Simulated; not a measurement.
# GaGe63 defect cell: relaxing cell and atoms, part 2 of 3

Aim: for GaGe63 defect cell, 3 runs in a chain (relaxing cell and atoms).

DFT PBEsol, scalar-relativistic, plane waves, PAW, and further levels as typed in the inputs. Earlier steps stand in the parts before.

## 3. Relaxing cell and atoms: r2SCAN

Against the reference cell of the series, the lattice is replaced; atoms are rattled by 0.01 Å.

Contents of input.yaml:

```yaml
crystal:
  lattice:
    - [11.349, 0.0, 0.0]
    - [0.0, 11.349, 0.0]
    - [0.0, 0.0, 11.349]
  atoms:
    - { symbol: Ga, position: [0.0003887809, -0.0002915412, 0.0021418373] }
    - { symbol: Ge, position: [-0.0002221272, 0.2500965811, 0.2513943793] }
    - { symbol: Ge, position: [0.2491988436, -0.0005213117, 0.2501653037] }
    - { symbol: Ge, position: [0.2497093401, 0.2489490135, -0.0001805238] }
    - { symbol: Ge, position: [0.1246838233, 0.1255317399, 0.1235330967] }
    - { symbol: Ge, position: [0.1243830478, 0.3760145308, 0.3766365592] }
    - { symbol: Ge, position: [0.3736684469, 0.1255681976, 0.3741359522] }
    - { symbol: Ge, position: [0.3742449968, 0.3742317568, 0.1246277135] }
    - { symbol: Ge, position: [0.0008779979, 0.0006277392, 0.5000521141] }
    - { symbol: Ge, position: [-0.0003201259, 0.2500028979, 0.749906661] }
    - { symbol: Ge, position: [0.250698787, -0.0005564998, 0.7499945414] }
    - { symbol: Ge, position: [0.2499109458, 0.2499539095, 0.5002195944] }
    - { symbol: Ge, position: [0.1251741652, 0.1261761817, 0.6249234509] }
    - { symbol: Ge, position: [0.1263759206, 0.3747305022, 0.8745790542] }
    - { symbol: Ge, position: [0.3750887639, 0.1253131892, 0.8752375649] }
    - { symbol: Ge, position: [0.376138394, 0.3760039149, 0.6254356687] }
    - { symbol: Ge, position: [-0.0002963576, 0.4999113452, 0.0012453943] }
    - { symbol: Ge, position: [0.0001949547, 0.748845032, 0.2493924] }
    - { symbol: Ge, position: [0.2494911329, 0.5010152478, 0.2499055741] }
    - { symbol: Ge, position: [0.251991459, 0.7505785703, 0.0001099716] }
    - { symbol: Ge, position: [0.1246160861, 0.6258566211, 0.124787901] }
    - { symbol: Ge, position: [0.1242738361, 0.8755006016, 0.3750112418] }
    - { symbol: Ge, position: [0.3760477229, 0.6249351544, 0.3724802291] }
    - { symbol: Ge, position: [0.3756955383, 0.873345457, 0.1263558517] }
    - { symbol: Ge, position: [0.001604868, 0.4996237277, 0.4989737405] }
    - { symbol: Ge, position: [-0.0012310107, 0.7507689264, 0.7498219066] }
    - { symbol: Ge, position: [0.2494727642, 0.4997855144, 0.7518402632] }
    - { symbol: Ge, position: [0.2503056827, 0.750657086, 0.5006845604] }
    - { symbol: Ge, position: [0.1258973664, 0.6259351938, 0.6243739832] }
    - { symbol: Ge, position: [0.1248103905, 0.8743296675, 0.8743733693] }
    - { symbol: Ge, position: [0.3760058223, 0.6245578857, 0.874930257] }
    - { symbol: Ge, position: [0.3743895265, 0.8744771321, 0.625694544] }
    - { symbol: Ge, position: [0.4996075161, -0.0004248129, 0.0004348909] }
    - { symbol: Ge, position: [0.5004409969, 0.2506982312, 0.2501504665] }
    - { symbol: Ge, position: [0.7484547177, 0.0005553762, 0.2504390953] }
    - { symbol: Ge, position: [0.7508971166, 0.249254147, 0.0022211716] }
    - { symbol: Ge, position: [0.6239141016, 0.1256405439, 0.1250404928] }
    - { symbol: Ge, position: [0.6245707704, 0.3757191227, 0.3747520221] }
    - { symbol: Ge, position: [0.8729420021, 0.1239714702, 0.3754032585] }
    - { symbol: Ge, position: [0.8769719496, 0.3736948108, 0.1249850689] }
    - { symbol: Ge, position: [0.501278292, 0.0005347346, 0.4996690274] }
    - { symbol: Ge, position: [0.4987470927, 0.2484305654, 0.7493409941] }
    - { symbol: Ge, position: [0.7496753815, -0.0019817765, 0.7485076438] }
    - { symbol: Ge, position: [0.7502675553, 0.2496396226, 0.4993348924] }
    - { symbol: Ge, position: [0.6246409206, 0.124283968, 0.6258172669] }
    - { symbol: Ge, position: [0.6264450208, 0.376827135, 0.8756254277] }
    - { symbol: Ge, position: [0.8756583422, 0.1262891845, 0.8765318079] }
    - { symbol: Ge, position: [0.8762910432, 0.3760681852, 0.6244407855] }
    - { symbol: Ge, position: [0.4985904498, 0.50077289, -8.2679e-05] }
    - { symbol: Ge, position: [0.4999509463, 0.7492163003, 0.2488536863] }
    - { symbol: Ge, position: [0.7512354979, 0.5004098167, 0.2490615626] }
    - { symbol: Ge, position: [0.7503440132, 0.750269275, 0.0004598198] }
    - { symbol: Ge, position: [0.6269678129, 0.6249694228, 0.1238724794] }
    - { symbol: Ge, position: [0.625032199, 0.8744304727, 0.3754833623] }
    - { symbol: Ge, position: [0.8751855163, 0.6253053148, 0.3745003514] }
    - { symbol: Ge, position: [0.8753645068, 0.8745503956, 0.1254557753] }
    - { symbol: Ge, position: [0.4997347739, 0.4990145331, 0.5004392666] }
    - { symbol: Ge, position: [0.499377836, 0.751272254, 0.7503903042] }
    - { symbol: Ge, position: [0.7504121114, 0.5000892984, 0.7499477029] }
    - { symbol: Ge, position: [0.7478969973, 0.7510768971, 0.4992828337] }
    - { symbol: Ge, position: [0.6258425957, 0.6244373861, 0.6248738863] }
    - { symbol: Ge, position: [0.6248024585, 0.8740849456, 0.8748487012] }
    - { symbol: Ge, position: [0.8754197252, 0.6246350531, 0.873886172] }
    - { symbol: Ge, position: [0.8744949198, 0.8752201228, 0.6260108398] }
scf:
  occupations: { method: gaussian, width: 0.1 }
output:
  forces: true
  stress: false
  eigenvalues: true
hamiltonian:
  xc: r2scan
relax:
  f_tol: 0.01
  max_steps: 80
  cell: { stress_tol: 0.05, fix: [shape] }
kpoints:
  mp_grid: { grid: [2, 2, 2], shift: [0.5, 0.5, 0.5] }
```

The run is started by

```sh
$ dft run input.yaml --threads 8 --pin off --max-ram 24576MiB --backend cpu --events-out ev --progress --plain --runs-dir out
```

The log of the run:

```text
Warning: RAYON_NUM_THREADS=8 ignored (pool sized by the plan → 8); use --threads N
[... 2 set-up lines as earlier in the session ...]
Pseudopotential: Ga, paw, valence charge 13, recommended cutoff 500 eV (meta_gga), Ga.paw
Pseudopotential: Ge, paw, valence charge 14, recommended cutoff 500 eV (meta_gga), Ge.paw
Functional definition: r2SCAN
  parameter k0 = 0.174
  parameter k1 = 0.065
  parameter a1 = 4.9479
  exchange = r2scan_x(k0 = k0, k1 = k1, a1 = a1)
  correlation = r2scan_c
Crystal: 64 atoms, lattice volume = 1461.749 Å³
Basis set: ecut = 500 eV, 37193 PW (Γ), exchange–correlation on 360×360×360 points (64 copies of the dense FFT grid, shifted against one another)
Bands: 537, of which v1, the nominal top of the filled ones, is band 448 counted from 1 (447 counted from 0)
[... 2 set-up lines as earlier in the session ...]
k-points: 4 of 8 (time reversal used)
[... 3 set-up lines as earlier in the session ...]
PAW frozen core: Ga, regenerated for the run's functional (the file was generated under x = pbe(κ = 0.804, μ = 0.2195149727645171), c = pbe(β = 0.06672455060314922))
PAW frozen core: Ge, regenerated for the run's functional (the file was generated under x = pbe(κ = 0.804, μ = 0.2195149727645171), c = pbe(β = 0.06672455060314922))
PAW one-centre angular grid: Ga, 590 points (default); XC on 160 Gauss nodes
PAW one-centre angular grid: Ge, 590 points (default); XC on 160 Gauss nodes
[... 2 set-up lines as earlier in the session ...]
Functional: x = r2scan, c = r2scan; τ floored in thin density (d = 2e-4 eV/Å³)
SCF iter   1: F=—  HF=-274872.608030 eV  |F-HF|=—  |Δ(HF+E_count)|=         —  Δρ=6.44e-3  dr2=2.10e-1  dr2_τ=1.39e-1  ethr=1.77e-3  ⟨swp⟩=6.0  Hψ=7321  notcnv=0  defer=9
preconditioner: auto → LDOS  [insulator: Δε(μ)=0.821 eV  Ē_g=23.205 eV  σ=0.100 eV  W_gap=0.69  n_scr=388 (ndim 8)  ℏωp=29.1 eV  f_vac=0.079  D(μ)=17.69/eV (n_scr^D=80)  ε∞_Penn≈2.6  β→1.0]
SCF iter   2: F=—  HF=-274873.287180 eV  |F-HF|=—  |Δ(HF+E_count)|=   6.79e-1  Δρ=5.39e-3  dr2=2.37e-1  dr2_τ=3.33e-3  ethr=2.35e-5  ⟨swp⟩=2.0  Hψ=4282  notcnv=0  defer=338
SCF iter   3: F=—  HF=-274872.888097 eV  |F-HF|=—  |Δ(HF+E_count)|=   3.99e-1  Δρ=3.22e-4  dr2=2.84e-3  dr2_τ=1.41e-5  ethr=2.35e-5  ⟨swp⟩=2.0  Hψ=3620  notcnv=0  defer=338
SCF iter   4: F=—  HF=-274872.888509 eV  |F-HF|=—  |Δ(HF+E_count)|=   4.12e-4  Δρ=2.76e-4  dr2=8.78e-4  dr2_τ=4.86e-6  ethr=3.17e-7  ⟨swp⟩=2.0  Hψ=2342  notcnv=0  defer=338
SCF iter   5: F=—  HF=-274872.887838 eV  |F-HF|=—  |Δ(HF+E_count)|=   6.71e-4  Δρ=9.30e-5  dr2=3.82e-4  dr2_τ=8.10e-7  ethr=9.81e-8  ⟨swp⟩=3.0  Hψ=2354  notcnv=0  defer=338
SCF iter   6: F=—  HF=-274872.887766 eV  |F-HF|=—  |Δ(HF+E_count)|=   7.23e-5  Δρ=3.26e-5  dr2=8.09e-5  dr2_τ=5.09e-8  ethr=4.27e-8  ⟨swp⟩=2.0  Hψ=2342  notcnv=0  defer=338
SCF iter   7: F=—  HF=-274872.888885 eV  |F-HF|=—  |Δ(HF+E_count)|=   1.12e-3  Δρ=9.30e-6  dr2=4.06e-6  dr2_τ=1.74e-8  ethr=9.04e-9  ⟨swp⟩=2.0  Hψ=2342  notcnv=0  defer=338
SCF iter   8: F=—  HF=-274872.888884 eV  |F-HF|=—  |Δ(HF+E_count)|=   1.07e-6  Δρ=3.14e-6  dr2=3.05e-7  dr2_τ=1.86e-9  ethr=4.53e-10  ⟨swp⟩=3.0  Hψ=4214  notcnv=0  defer=338
SCF iter   9: F=-274872.888884 eV  HF=-274872.888884 eV  |F-HF|=1.98e-8  |Δ(HF+E_count)|=   1.65e-8  Δρ=1.21e-6  dr2=3.49e-8  dr2_τ=3.00e-10  ethr=1.12e-11  ⟨swp⟩=12.5  Hψ=11558  notcnv=0
SCF 1 converged in 9 iterations: F = -274872.888884 eV  dr2 = 3.49e-8
relax step   1: F+E_penalty+E_count = -274872.88888389 eV  Δ(F+E_penalty+E_count) = +0.000e0 eV  max|allowed force component| = 4.692e-1 eV/Å  Δτ_max = 0.0000 Å  P = +0.048 GPa  Ω = 1461.749 Å³  fix = [alpha, beta, gamma, b/a, c/a]  reactions: b/a +0.021, c/a -0.010 GPa; alpha +0.080, beta +0.051, gamma -0.066 GPa/rad  (9 SCF iters, dr2 threshold 1.00e-7 eV, accepted)
[... 13 lines left out ...]
relax step   2: F+E_penalty+E_count = -274873.03824663 eV  Δ(F+E_penalty+E_count) = -1.494e-1 eV  max|allowed force component| = 7.350e-2 eV/Å  Δτ_max = 0.0530 Å  P = +0.030 GPa  Ω = 1461.596 Å³  energy of the carried Pulay correction = +4.858e-5 eV  fix = [alpha, beta, gamma, b/a, c/a]  reactions: b/a -0.001, c/a -0.000 GPa; alpha +0.025, beta +0.019, gamma -0.041 GPa/rad  (7 SCF iters, dr2 threshold 6.40e-6 eV, accepted)
[... 33 lines left out ...]
relax step   5: F+E_penalty+E_count = -274873.04726382 eV  Δ(F+E_penalty+E_count) = -1.366e-3 eV  max|allowed force component| = 2.482e-3 eV/Å  Δτ_max = 0.0000 Å  P = +0.000 GPa  Ω = 1462.201 Å³  fix = [alpha, beta, gamma, b/a, c/a]  reactions: b/a -0.000, c/a -0.000 GPa; alpha +0.001, beta +0.001, gamma -0.002 GPa/rad  stress off target by 3.96e-4 GPa on what of the cell is left free  SCF on the basis re-selected at this cell (its energy is not comparable with the rows above)  (5 SCF iters)
[... 1 line left out ...]
SCF converged after 5 iterations
Free energy (F): -274873.047264 eV
Harris-Foulkes:  -274873.047264 eV  (|F-HF|=4.66e-10)
Internal energy: -274872.957383 eV  (E = F + TS)
E sigma→0 (E₀):  -274873.002324 eV
Entropy (-TS):   -0.089880 eV (-1.404 meV/atom)
Fermi energy:    7.994244 eV
--- Per-component energies (eV) ---
  E_band       = -10182.041948
  E_kinetic    = 7105.677999
  E_local      = -158229.281734  (includes V_loc(G=0)·N_el)
  E_nonlocal   = 26881.275449
  E_hartree    = 69542.055680
  E_xc         = -4414.951948
  E_vxc        = -4336.849670  (∫ρ·V_xc dr)
  E_paw        = -130148.384207  (= ΣΔE_a)
  E_vpaw       = -20930.663083  (= ΣTr[D̂ρ^β])
  E_aug_tail   = 0.001116  (compensation charges beyond the density's cutoff)
  E_vtau       = 243.687121  (kinetic-family band-sum trace: ∫τ·v_τ [+ j·A + Jᵃ·Aᵃ] dr)
  E_ewald      = -85540.293427
  E_core_change = -69.056312  (= ΣΔE_core)
  E_smearing   = -0.089880  (= −TS)
  E_closure    = 0.000000  (closes the sum)
  Σ components = -274873.047264   (vs F -274873.047264, Δ=0.00e0)
--- Forces (eV/Å), atoms counted from 1 ---
  atom   1  Ga     0.00076102     0.00018306     0.00042048
  atom   2  Ge     0.00056400     0.00055556     0.00014869
  atom   3  Ge     0.00074269     0.00040620     0.00029666
  atom   4  Ge     0.00001490    -0.00000841    -0.00093289
  atom   5  Ge    -0.00100779    -0.00039802     0.00012081
  atom   6  Ge    -0.00099707    -0.00039855    -0.00016401
  atom   7  Ge    -0.00017982    -0.00090031     0.00006878
  atom   8  Ge     0.00013596    -0.00022057     0.00135523
  atom   9  Ge     0.00000972    -0.00026782    -0.00027502
  atom  10  Ge     0.00016989     0.00027925     0.00018054
  atom  11  Ge    -0.00025453    -0.00013975     0.00031943
  atom  12  Ge     0.00004369     0.00065076     0.00004485
  atom  13  Ge    -0.00016793    -0.00067786    -0.00071670
  atom  14  Ge    -0.00022170     0.00029057     0.00061728
  atom  15  Ge     0.00039802    -0.00004328     0.00111086
  atom  16  Ge    -0.00050092    -0.00034025     0.00094584
  atom  17  Ge    -0.00040978     0.00011345    -0.00032667
  atom  18  Ge     0.00063625    -0.00037338    -0.00011467
  atom  19  Ge     0.00026840     0.00048580    -0.00062440
  atom  20  Ge    -0.00008621    -0.00031166    -0.00054027
  atom  21  Ge     0.00001643    -0.00013307     0.00056238
  atom  22  Ge     0.00000381     0.00035418    -0.00020857
  atom  23  Ge    -0.00030548    -0.00009480     0.00106749
  atom  24  Ge     0.00019468     0.00003721     0.00040096
  atom  25  Ge     0.00101736    -0.00004990    -0.00028148
  atom  26  Ge     0.00036560    -0.00005154    -0.00025385
  atom  27  Ge     0.00078048     0.00005211    -0.00090013
  atom  28  Ge    -0.00056008    -0.00022921     0.00014634
  atom  29  Ge    -0.00048411    -0.00023719     0.00027184
  atom  30  Ge     0.00000419    -0.00007281    -0.00014700
  atom  31  Ge    -0.00025368     0.00044988     0.00160670
  atom  32  Ge    -0.00026651    -0.00033625    -0.00009695
  atom  33  Ge     0.00006172     0.00006726    -0.00019153
  atom  34  Ge     0.00025692     0.00021280    -0.00101032
  atom  35  Ge     0.00020954     0.00067750     0.00001682
  atom  36  Ge    -0.00009343     0.00029198    -0.00090689
  atom  37  Ge    -0.00048667    -0.00082759     0.00033720
  atom  38  Ge    -0.00031578    -0.00026968     0.00115592
  atom  39  Ge     0.00005273     0.00004762     0.00008421
  atom  40  Ge     0.00005440     0.00031147     0.00006521
  atom  41  Ge     0.00015676     0.00081091    -0.00038226
  atom  42  Ge     0.00043801     0.00065267    -0.00106384
  atom  43  Ge     0.00022314     0.00034630     0.00022284
  atom  44  Ge     0.00002770    -0.00018824    -0.00005946
  atom  45  Ge    -0.00023588    -0.00077107     0.00017443
  atom  46  Ge    -0.00000196    -0.00070788     0.00168990
  atom  47  Ge    -0.00010995    -0.00002971     0.00027459
  atom  48  Ge    -0.00062117    -0.00004093    -0.00000592
  atom  49  Ge    -0.00023100     0.00012757    -0.00248216
  atom  50  Ge     0.00003524     0.00017607    -0.00088326
  atom  51  Ge     0.00050127     0.00028020    -0.00083286
  atom  52  Ge    -0.00037817    -0.00007985    -0.00093251
  atom  53  Ge    -0.00041590    -0.00049147     0.00208911
  atom  54  Ge     0.00010860    -0.00024045    -0.00027645
  atom  55  Ge    -0.00045827     0.00033003    -0.00001837
  atom  56  Ge    -0.00029284     0.00010945     0.00024368
  atom  57  Ge     0.00054796     0.00032447    -0.00133906
  atom  58  Ge    -0.00005362     0.00024986    -0.00089564
  atom  59  Ge     0.00035640     0.00016171    -0.00086883
  atom  60  Ge    -0.00013770    -0.00000598     0.00045234
  atom  61  Ge    -0.00037967    -0.00049305     0.00099804
  atom  62  Ge     0.00026686     0.00019080     0.00063894
  atom  63  Ge     0.00051268     0.00013889     0.00064316
  atom  64  Ge    -0.00003570     0.00006370    -0.00104380
  max |Σ_I F_I| component: 6.29e-6 eV/Å
--- Stress (GPa, compression-positive) ---
        0.000427       0.002122      -0.000887
        0.002122       0.000386      -0.001082
       -0.000887      -0.001082       0.000376
  P = ⅓ Tr σ = 0.0004 GPa (0.004 kbar)
--- Band table (eV) ---
[... 4 lines left out ...]
--- Relaxed structure (4 steps of the walk, 4 accepted, 1 SCFs on fresh bases) ---
  F+E_penalty+E_count = -274873.04726382 eV   max|allowed force component| = 2.482e-3 eV/Å   (the final SCF, on the basis selected at the relaxed cell)
  cell:  # Å, volume = 1462.2006 Å³
    - [11.35016888144136, 1.3372281403796142e-112, -3.364228129304708e-113]
    - [1.3372281403796142e-112, 11.35016888144136, -3.876697742180641e-112]
    - [-3.364228129304708e-113, -3.876697742180641e-112, 11.35016888144136]
  atoms:
    - { symbol: Ga, position: [6.548535774493405e-5, 2.2516701806539006e-5, 3.47057936948063e-5] }
    - { symbol: Ge, position: [0.001631035301903199, 0.24965630563737332, 0.2497041333931559] }
    - { symbol: Ge, position: [0.24971296723745157, 0.0015617440736281222, 0.2496968204103569] }
    - { symbol: Ge, position: [0.2497304115983214, 0.2496651654169291, 0.0016092196997822457] }
    - { symbol: Ge, position: [0.12380043584153497, 0.12373689928527093, 0.12375883647060847] }
    - { symbol: Ge, position: [0.12481611436073806, 0.3752347507019722, 0.3752750213887461] }
    - { symbol: Ge, position: [0.37529156620628, 0.12474544140879106, 0.3752656065993843] }
    - { symbol: Ge, position: [0.37529522852685177, 0.37523771688273866, 0.12477855572952713] }
    - { symbol: Ge, position: [7.194308477042756e-5, 1.726115098654878e-5, 0.5000612850450683] }
    - { symbol: Ge, position: [-0.0015010158119270964, 0.24966266326678718, 0.750391365194838] }
    - { symbol: Ge, position: [0.24972389213205526, -0.0015577037149834166, 0.7503834267494028] }
    - { symbol: Ge, position: [0.24982030347664136, 0.24974966632629284, 0.5001315026003471] }
    - { symbol: Ge, position: [0.12491275690261883, 0.12486019312242158, 0.6258416512780515] }
    - { symbol: Ge, position: [0.12490495147250939, 0.3742127395052289, 0.8752049602628004] }
    - { symbol: Ge, position: [0.37427419212232904, 0.12484185194412571, 0.8751973019951584] }
    - { symbol: Ge, position: [0.37491488938447304, 0.374855896049228, 0.6251959251401987] }
    - { symbol: Ge, position: [7.604923443496544e-5, 0.5000075330431983, 4.913423460040008e-5] }
    - { symbol: Ge, position: [-0.001490065923823732, 0.750360986797427, 0.24969984403773957] }
    - { symbol: Ge, position: [0.2498091649339052, 0.5000916618476957, 0.24979027287327835] }
    - { symbol: Ge, position: [0.2497426763909643, 0.7503542501068975, -0.0015218801748488624] }
    - { symbol: Ge, position: [0.1249145570979997, 0.6258072858096508, 0.12487331525114226] }
    - { symbol: Ge, position: [0.12490674167111115, 0.8751705104490959, 0.3742692892737405] }
    - { symbol: Ge, position: [0.3749281039412265, 0.6251609287297536, 0.37486593070468743] }
    - { symbol: Ge, position: [0.37428943557885735, 0.875173026959338, 0.12488200511028251] }
    - { symbol: Ge, position: [7.214090046621139e-5, 0.5000180004665251, 0.5000511622062926] }
    - { symbol: Ge, position: [0.0016402386697616977, 0.7503530851706887, 0.7503975150931631] }
    - { symbol: Ge, position: [0.2498020871447595, 0.4999152845830941, 0.7503003659403473] }
    - { symbol: Ge, position: [0.2498458892017034, 0.7502684803468742, 0.49994793978439717] }
    - { symbol: Ge, position: [0.12482885641856824, 0.6248010439810254, 0.6248095225396838] }
    - { symbol: Ge, position: [0.12379760936383753, 0.8762918070803454, 0.8763289778855434] }
    - { symbol: Ge, position: [0.375303031510635, 0.6247664915811819, 0.87528890287609] }
    - { symbol: Ge, position: [0.37531239149503914, 0.8752698258923423, 0.6248272252786945] }
    - { symbol: Ge, position: [0.5000708187681911, 1.8451062438613003e-5, 4.8240467896926084e-5] }
    - { symbol: Ge, position: [0.5001488137136029, 0.24975779317639613, 0.24980128447314998] }
    - { symbol: Ge, position: [0.7504095532007955, -0.0015525208719742126, 0.24969393775001647] }
    - { symbol: Ge, position: [0.7504154553079518, 0.24967876284394525, -0.0015174840757892231] }
    - { symbol: Ge, position: [0.6258617346057193, 0.12486802415990621, 0.12487892147006359] }
    - { symbol: Ge, position: [0.6252242742352294, 0.3748691541570137, 0.3748749321010347] }
    - { symbol: Ge, position: [0.8752302690799969, 0.12484198371565228, 0.37425742888202085] }
    - { symbol: Ge, position: [0.8752363242781648, 0.37422300758959287, 0.12488781685580604] }
    - { symbol: Ge, position: [0.5000737044460768, 1.4000042571920398e-5, 0.500054175311844] }
    - { symbol: Ge, position: [0.4999729020399133, 0.24975559655208765, 0.7503099871984233] }
    - { symbol: Ge, position: [0.7503994881321049, 0.0015781811603690565, 0.750380673520029] }
    - { symbol: Ge, position: [0.7503299646665365, 0.24977621007200368, 0.499947226783419] }
    - { symbol: Ge, position: [0.6248482873111794, 0.1247801857315159, 0.6248104259365804] }
    - { symbol: Ge, position: [0.6248398296460915, 0.37525000531482783, 0.8752917684405586] }
    - { symbol: Ge, position: [0.8763364902325746, 0.12373370771288292, 0.8763149362021471] }
    - { symbol: Ge, position: [0.8753364593720607, 0.3752449104347728, 0.6248212297872413] }
    - { symbol: Ge, position: [0.5000799187266944, 0.5000166012199777, 6.996771582022376e-5] }
    - { symbol: Ge, position: [0.4999994254146411, 0.7502672859669253, 0.24979253187276138] }
    - { symbol: Ge, position: [0.7503195295575588, 0.4999331983194241, 0.24978667923270312] }
    - { symbol: Ge, position: [0.7504414128224692, 0.750375470938914, 0.001599890327522732] }
    - { symbol: Ge, position: [0.6248696826105464, 0.6248132424004091, 0.12475935289411827] }
    - { symbol: Ge, position: [0.6248494067846673, 0.8752803026696505, 0.3752740539778607] }
    - { symbol: Ge, position: [0.875341367989262, 0.624782459428768, 0.37526061239244357] }
    - { symbol: Ge, position: [0.8763653288701416, 0.876303847859734, 0.12376418198037238] }
    - { symbol: Ge, position: [0.5000697389810659, 0.5000144038073627, 0.500056205382179] }
    - { symbol: Ge, position: [0.5001683416049091, 0.750253877060822, 0.7503067325630198] }
    - { symbol: Ge, position: [0.7503173680503425, 0.5001049362634732, 0.7502954595105595] }
    - { symbol: Ge, position: [0.7503481204616137, 0.7502783939548948, 0.5001183106214532] }
    - { symbol: Ge, position: [0.6252447835268777, 0.6251869231953417, 0.6251780070318634] }
    - { symbol: Ge, position: [0.6258568163919446, 0.8751778631634605, 0.8752040965351876] }
    - { symbol: Ge, position: [0.8752358878347403, 0.6257924239282137, 0.8751997825259468] }
    - { symbol: Ge, position: [0.8752393988125953, 0.8751768569648964, 0.6258513262657919] }
```

Run time: 9.9 min. Hardware: 8 threads of Intel Xeon Platinum 8488C (Sapphire Rapids), shared host; peak memory 17 GiB.

Step by step:

| step | E - E(step 1) (eV/cell) | largest force component (eV/Å) | pressure (GPa) | volume (Å³) |
| --- | --- | --- | --- | --- |
| 1 | 0.0000 | 0.4692 | 0.05 | 1461.75 |
| 2 | -0.1494 | 0.0735 | 0.03 | 1461.60 |
| 3 | -0.1568 | 0.0230 | 0.00 | 1462.23 |
| 4 | -0.1570 | 0.0025 | 0.00 | 1462.20 |
| 5 | -0.1584 | 0.0025 | 0.00 | 1462.20 |

Step 1 is the start. Step 5 repeats the geometry before it on a plane-wave basis chosen anew for that cell, so its energy need not be comparable with the rows above.

|  | before | after | change |
| --- | --- | --- | --- |
| a (Å) | 11.349 | 11.350 | 0.0 % |
| b (Å) | 11.349 | 11.350 | 0.0 % |
| c (Å) | 11.349 | 11.350 | 0.0 % |
| volume (Å³/atom) | 22.84 | 22.85 | 0.0 % |
| shortest distance (Å) | 2.416 | 2.432 | +0.7 % |
| space group (0.01 Å) | P1 | P-43m | changed |

(Continued in part 3 of 3.)
